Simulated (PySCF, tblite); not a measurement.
**C₆H₁₂Ge: geometry, infrared bands and NMR shifts**

What infrared bands and NMR shifts should C₆H₁₂Ge (`[CH2]1C[C@H](C2CC2)[GeH2]1`) show?

Computed with tblite 0.8.0 and PySCF 2.14.0, with density-fitted response routines of our own, on a single molecule in the gas phase. Atoms are numbered from 0 throughout.

### Step 1. The starting structure

19 atoms, charge 0, multiplicity 1; geometry from: force field or distance geometry start.

Bonds of the start (Å): C0–C1 1.51, C1–C2 1.53, C2–C3 1.48, C3–C4 1.51, C4–C5 1.51, C2–Ge6 1.93, Ge6–C0 1.93, C5–C3 1.51, C0–H7 1.13, C0–H8 1.10, C1–H9 1.11, C1–H10 1.11, C2–H11 1.10, C3–H12 1.10, C4–H13 1.10, C4–H14 1.13, C5–H15 1.11, C5–H16 1.11, Ge6–H17 1.54, Ge6–H18 1.53.

### Step 2. Optimising the geometry with GFN2-xTB

What the job is given:

```
{"job": {"kind": "relax", "xc": "GFN2-xTB", "basis": "xTB"}, "charge": 0, "multiplicity": 1}
C     -1.957400    -0.792600     0.053100
C     -1.209900    -0.458700    -1.213100
C     -0.136300     0.490700    -0.686300
C      1.118300    -0.237500    -0.402600
C      2.275000     0.577200     0.136800
C      1.597400    -0.448100     1.010500
Ge    -1.328600     0.881500     0.776800
H     -3.073400    -0.710400    -0.079100
H     -1.665500    -1.702600     0.588300
H     -1.865700     0.067300    -1.933200
H     -0.726800    -1.366200    -1.638600
H     -0.063400     1.354300    -1.361900
H      1.432700    -1.026800    -1.104200
H      2.129500     1.643500     0.347200
H      3.296200     0.274900    -0.229300
H      1.055600    -0.027800     1.881700
H      2.200600    -1.358200     1.186600
H     -2.327200     2.009300     0.458500
H     -0.760900     0.839400     2.201300
```

Run with:

```console
OMP_NUM_THREADS=1 python probes_run.py task.json out
```

One launch serves the whole session: the jobs run in the order shown.

Output:

```text
step      E/eV     max force
  0    -565.99983    2.335
  1    -566.24640    0.835
  2    -566.35586    0.895
  3    -566.43196    0.651
  4    -566.48680    0.586
  5    -566.52859    0.409
  6    -566.55495    0.344
  7    -566.57061    0.270
  8    -566.58291    0.245
  9    -566.59417    0.224
 10    -566.60230    0.177
 11    -566.60733    0.139
 12    -566.61123    0.143
 13    -566.61493    0.134
 14    -566.61752    0.092
 15    -566.61887    0.077
 16    -566.61972    0.069
 17    -566.62056    0.075
 18    -566.62146    0.083
 19    -566.62233    0.074
 20    -566.62317    0.078
 21    -566.62414    0.104
 22    -566.62544    0.098
 23    -566.62698    0.097
 24    -566.62835    0.075
 25    -566.62927    0.064
 26    -566.62993    0.058
 27    -566.63052    0.059
 28    -566.63112    0.059
 29    -566.63166    0.048
 30    -566.63217    0.058
 31    -566.63274    0.067
 32    -566.63349    0.072
 33    -566.63451    0.084
 34    -566.63585    0.103
 35    -566.63756    0.097
 36    -566.63963    0.111
 37    -566.64200    0.110
 38    -566.64448    0.108
 39    -566.64693    0.118
 40    -566.64975    0.123
 41    -566.65337    0.120
 42    -566.65727    0.135
 43    -566.66080    0.130
 44    -566.66407    0.110
 45    -566.66688    0.190
 46    -566.67150    0.186
 47    -566.67662    0.142
 48    -566.68296    0.153
 49    -566.68498    0.141
 50    -566.68676    0.093
 51    -566.68875    0.078
 52    -566.68946    0.076
 53    -566.69064    0.072
 54    -566.69167    0.079
 55    -566.69297    0.077
 56    -566.69416    0.089
 57    -566.69516    0.074
 58    -566.69595    0.064
 59    -566.69671    0.067
 60    -566.69752    0.073
 61    -566.69833    0.067
 62    -566.69902    0.061
 63    -566.69956    0.048
 64    -566.70001    0.050
 65    -566.70037    0.041
 66    -566.70062    0.032
 67    -566.70076    0.024
 68    -566.70086    0.026
 69    -566.70100    0.031
 70    -566.70115    0.026
 71    -566.70127    0.022
 72    -566.70133    0.016
 73    -566.70136    0.015
 74    -566.70140    0.013
 75    -566.70145    0.017
 76    -566.70150    0.017
 77    -566.70153    0.015
 78    -566.70155    0.012
 79    -566.70157    0.009
```

Hardware: 1 thread of Intel Xeon at 2.50GHz, shared host.

The steps of the relaxation: (not every step is listed)

| step | energy from step 0 (eV) | largest force (eV/Å) |
| --- | --- | --- |
| 0 | 0.0000 | 2.3346 |
| 1 | -0.2466 | 0.8348 |
| 2 | -0.3560 | 0.8949 |
| 3 | -0.4321 | 0.6515 |
| 4 | -0.4870 | 0.5863 |
| 5 | -0.5288 | 0.4095 |
| 6 | -0.5551 | 0.3442 |
| 7 | -0.5708 | 0.2696 |
| 8 | -0.5831 | 0.2446 |
| 14 | -0.6177 | 0.0924 |
| 20 | -0.6233 | 0.0783 |
| 26 | -0.6301 | 0.0584 |
| 32 | -0.6337 | 0.0719 |
| 38 | -0.6447 | 0.1081 |
| 44 | -0.6642 | 0.1098 |
| 50 | -0.6869 | 0.0928 |
| 56 | -0.6943 | 0.0889 |
| 62 | -0.6992 | 0.0606 |
| 68 | -0.7010 | 0.0261 |
| 74 | -0.7016 | 0.0130 |
| 75 | -0.7016 | 0.0167 |
| 76 | -0.7017 | 0.0166 |
| 77 | -0.7017 | 0.0146 |
| 78 | -0.7017 | 0.0122 |
| 79 | -0.7017 | 0.0095 |

Distances of close pairs at the start and the end, largest changes first:

```
   bond  before (Å)  after (Å)  change (Å)
 C2–Ge6       1.927      2.006      +0.078
 C0–Ge6       1.929      1.988      +0.059
 C4–H14       1.126      1.080      -0.047
  C0–H7       1.127      1.087      -0.039
  C0–C1       1.508      1.541      +0.033
 C5–H15       1.109      1.082      -0.027
Ge6–H17       1.540      1.513      -0.027
 C5–H16       1.106      1.080      -0.026
```

The end geometry stands in the next job.

### Step 3. Vibrational analysis with GFN2-xTB

What the job is given:

```
{"job": {"kind": "ir", "xc": "GFN2-xTB", "basis": "xTB"}, "charge": 0, "multiplicity": 1}
C     -1.983788    -0.685389     0.201365
C     -1.192980    -0.620554    -1.119320
C     -0.134155     0.472542    -0.829698
C      1.233837    -0.086419    -0.551244
C      2.164932     0.617784     0.385418
C      1.565257    -0.698151     0.773568
Ge    -1.241147     1.082495     0.727648
H     -3.055497    -0.813323     0.069069
H     -1.624721    -1.493112     0.837090
H     -1.844607    -0.302055    -1.933058
H     -0.746351    -1.574061    -1.403216
H     -0.052787     1.180185    -1.660220
H      1.686054    -0.552311    -1.422969
H      1.793402     1.505932     0.879559
H      3.216959     0.659548     0.146446
H      0.802874    -0.697173     1.540929
H      2.203228    -1.569222     0.796852
H     -2.125311     2.275188     0.437470
H     -0.675002     1.307346     2.116846
```

Output:

```text
mode    cm-1     km/mol
  1      80.7      0.08
  2     103.0      0.04
  3     146.7      1.40
  4     228.7      0.74
  5     349.9      7.17
  6     365.6     12.64
  7     424.3      7.90
  8     475.6     10.63
  9     501.8     19.54
 10     550.3     96.32
 11     605.5    143.31
 12     689.3     21.35
 13     745.4     38.03
 14     790.3     26.84
 15     820.7     19.64
 16     833.5    216.13
 17     858.6     14.85
 18     916.3     12.80
 19     971.8      3.35
 20     983.8      7.53
 21    1017.8      1.59
 22    1046.1      0.11
 23    1058.4      2.53
 24    1066.7      0.35
 25    1077.5      0.82
 26    1102.6      0.64
 27    1132.7      3.69
 28    1139.9      2.60
 29    1152.7      0.15
 30    1173.8      1.84
 31    1219.6      1.78
 32    1254.2      2.30
 33    1286.6      0.88
 34    1293.5      0.71
 35    1383.4      3.25
 36    1431.1      0.35
 37    1452.6      1.25
 38    1487.8      4.19
 39    1492.0      3.06
 40    1841.5    336.26
 41    1939.9    579.06
 42    2912.4     53.13
 43    2969.7     16.09
 44    2986.2     53.91
 45    2988.1     50.78
 46    2996.7     68.42
 47    3001.0     60.81
 48    3051.3     20.37
 49    3057.2     34.07
 50    3082.6     23.10
 51    3095.3     80.46
```

Hardware: 1 thread of Intel Xeon at 2.50GHz, shared host.

The strongest bands and the atoms that carry them (share of the mass-weighted mode):

```csv
cm⁻¹,km/mol,atoms
550,96.3,"H18 49 %, H17 23 %, C0 11 %, C2 10 %"
606,143.3,"C0 26 %, H17 17 %, C2 13 %, Ge6 12 %"
834,216.1,"H17 41 %, H18 36 %"
1842,336.3,"H18 71 %, H17 28 %"
1940,579.1,"H17 71 %, H18 27 %"
2997,68.4,H12 88 %
3001,60.8,"H7 72 %, H9 14 %"
3095,80.5,"H14 52 %, H16 32 %"
```

### Step 4. Nuclear shieldings: PBE0/pcSseg-1

The job, as its differences from that of step 3:

```diff
@@ -1,2 +1,2 @@
-{"job": {"kind": "ir", "xc": "GFN2-xTB", "basis": "xTB"}, "charge": 0, "multiplicity": 1}
+{"job": {"kind": "nmr", "xc": "PBE0", "basis": "pcSseg-1"}, "charge": 0, "multiplicity": 1}
 C     -1.983788    -0.685389     0.201365
```

Level: GIAO PBE0/pcSseg-1 NMR shielding, non-relativistic, gas phase.

Output:

```text
coarse grid: 68160 points
cycle   1  E = -2311.9083871609  dE =  2.193e-01  |g| = 9.378e-01  |ddm| = 3.966e+00
cycle   2  E = -2311.8426873534  dE =  6.570e-02  |g| = 1.039e+00  |ddm| = 1.228e+00
cycle   3  E = -2311.9962337358  dE = -1.535e-01  |g| = 1.309e-01  |ddm| = 8.554e-01
cycle   4  E = -2312.0000130785  dE = -3.779e-03  |g| = 5.696e-02  |ddm| = 1.769e-01
cycle   5  E = -2312.0007505323  dE = -7.375e-04  |g| = 6.366e-03  |ddm| = 5.696e-02
cycle   6  E = -2312.0007594414  dE = -8.909e-06  |g| = 2.392e-03  |ddm| = 9.451e-03
final grid: 144752 points
cycle   7  E = -2312.0008405474  dE =  9.079e-07  |g| = 3.137e-03  |ddm| = 6.409e-03
cycle   8  E = -2312.0008383443  dE =  2.203e-06  |g| = 4.287e-03  |ddm| = 7.199e-03
cycle   9  E = -2312.0008430325  dE = -4.688e-06  |g| = 2.063e-04  |ddm| = 4.158e-03
cycle  10  E = -2312.0008430403  dE = -7.779e-09  |g| = 3.266e-05  |ddm| = 2.127e-04
cycle  11  E = -2312.0008430405  dE = -2.606e-10  |g| = 5.441e-06  |ddm| = 3.861e-05
converged SCF energy = -2312.0008430405

GIAO shielding tensors (ppm)
atom      isotropic    diamagn.    paramagn.     s11        s22        s33       span
  0 C      169.273     250.622     -81.349    139.351    174.832    193.635     54.284
  1 C      153.776     248.824     -95.048    128.937    157.572    174.819     45.882
  2 C      140.475     246.342    -105.867    112.395    143.411    165.619     53.223
  3 C      170.625     247.089     -76.464    134.066    162.101    215.707     81.640
  4 C      180.299     254.466     -74.167    149.866    175.157    215.876     66.010
  5 C      182.386     251.542     -69.157    153.435    176.753    216.969     63.533
  6 Ge    1478.805    2756.377   -1277.572   1405.493   1432.104   1598.819    193.326
  7 H       30.062      29.814       0.248     25.475     26.383     38.330     12.855
  8 H       29.626      30.650      -1.024     26.205     27.592     35.082      8.877
  9 H       29.088      31.430      -2.342     24.975     27.341     34.948      9.973
 10 H       29.640      31.250      -1.610     25.386     27.792     35.743     10.357
 11 H       28.647      32.041      -3.394     23.522     28.828     33.590     10.068
 12 H       30.669      31.197      -0.529     23.348     28.026     40.632     17.285
 13 H       31.881      31.963      -0.082     24.612     31.795     39.237     14.625
 14 H       31.129      30.401       0.729     24.916     26.493     41.979     17.063
 15 H       31.138      31.851      -0.713     24.534     30.497     38.384     13.850
 16 H       31.172      30.436       0.736     25.197     26.365     41.955     16.757
 17 H       27.194      29.654      -2.461     21.301     21.769     38.511     17.210
 18 H       27.144      29.308      -2.164     20.411     23.747     37.275     16.864
```

It took 1.8 min on 1 thread of Intel Xeon at 2.50GHz, shared host; peak memory 0.85 GiB.

The references, computed at this level on geometries of the same kind, shield at (ppm): ¹H TMS 31.72, ¹³C TMS 186.9, ⁷³Ge GeMe4 1331. Their shielding less the atom's gives the shift. The references are single molecules in the gas phase.

| atoms | environment | σ (ppm) | δ (ppm) |
| --- | --- | --- | --- |
| C2 | sp3 CH bonded to Ge | 140.5 | 46.4 |
| C1 | sp3 CH2 in a ring | 153.8 | 33.1 |
| C0 | sp3 CH2 bonded to Ge | 169.3 | 17.7 |
| C3 | three-membered-ring carbon | 170.6 | 16.3 |
| C4 | three-membered-ring carbon | 180.3 | 6.6 |
| C5 | three-membered-ring carbon | 182.4 | 4.5 |
| H18 | hydrogen on a germanium bonded to 2 C, in a 4-membered ring | 27.14 | 4.57 |
| H17 | hydrogen on a germanium bonded to 2 C, in a 4-membered ring | 27.19 | 4.52 |
| H11 | hydrogen on an sp3 CH bonded to Ge | 28.65 | 3.07 |
| H9 | hydrogen on an sp3 CH2 in a ring | 29.09 | 2.63 |
| H8 | hydrogen on an sp3 CH2 bonded to Ge | 29.63 | 2.09 |
| H10 | hydrogen on an sp3 CH2 in a ring | 29.64 | 2.08 |
| H7 | hydrogen on an sp3 CH2 bonded to Ge | 30.06 | 1.65 |
| H12 | hydrogen on a three-membered-ring carbon | 30.67 | 1.05 |
| H14 | hydrogen on a three-membered-ring carbon | 31.13 | 0.59 |
| H15 | hydrogen on a three-membered-ring carbon | 31.14 | 0.58 |
| H16 | hydrogen on a three-membered-ring carbon | 31.17 | 0.54 |
| H13 | hydrogen on a three-membered-ring carbon | 31.88 | -0.16 |
| Ge6 | germanium bonded to 2 C, 2 H, in a 4-membered ring | 1479 | -148 |

Charges from the same density, by scheme (e):

```
atoms  Mulliken    IAO  Hirshfeld  ESP fit
   C0     -0.43  -0.50      -0.16    -0.28
   C1     -0.12  -0.26      -0.08    -0.03
   C2     -0.46  -0.32      -0.10    -0.16
   C3     -0.20  -0.12      -0.04     0.03
   C4     -0.19  -0.29      -0.10    -0.48
   C5     -0.22  -0.30      -0.09    -0.16
  Ge6      0.35   0.56       0.33     0.28
```

Mayer bond orders: C0–C1 0.98, C1–C2 0.95, C2–C3 0.99, C3–C4 0.96, C4–C5 0.98, C2–Ge6 0.92, Ge6–C0 0.97, C5–C3 0.95.

Ring of atoms C0, C1, C2, Ge6: NICS(0) 0.3, NICS(1) -0.5, NICS(1)zz 4.5 ppm (means of both faces).

Ring of atoms C3, C4, C5: NICS(0) -43.6, NICS(1) -8.8, NICS(1)zz -25.2 ppm (means of both faces).

In rings of three or four atoms NICS is ruled by the nearby σ bonds, so it says little on aromaticity.

### Step 5. Summary of results

| quantity | value |
| --- | --- |
| strongest single infrared mode (GFN2-xTB) | 1940 cm⁻¹, 579 km/mol |
| zero-point energy (GFN2-xTB) | 98.1 kcal/mol |
| ¹³C shifts against TMS (PBE0/pcSseg-1) | 46.4, 33.1, 17.7, 16.3, 6.6, 4.5 ppm |
| ¹H shifts against TMS (PBE0/pcSseg-1) | 4.57, 4.52, 3.07, 2.63, 2.09, 2.08, 1.65, 1.05, 0.59, 0.58, 0.54, -0.16 ppm |
| ⁷³Ge shifts against GeMe4 (PBE0/pcSseg-1) | -148 ppm |

Over 79 steps the energy fell by 0.702 eV; of the close pairs, C2–Ge6 changed most, 1.927 to 2.006 Å. All 51 modes are real, so the xTB geometry is a minimum. The strongest single mode, at 1940 cm⁻¹, moves mainly H17. Unscaled tight-binding wavenumbers are off by several per cent, some by more. Its intensities can rank the bands wrongly. At PBE0/pcSseg-1: The widest tensor belongs to Ge6: span 193 ppm, with a paramagnetic part of -1278 ppm. Spin-orbit coupling is left out, which matters for shieldings and couplings at and beside the heavy atoms.
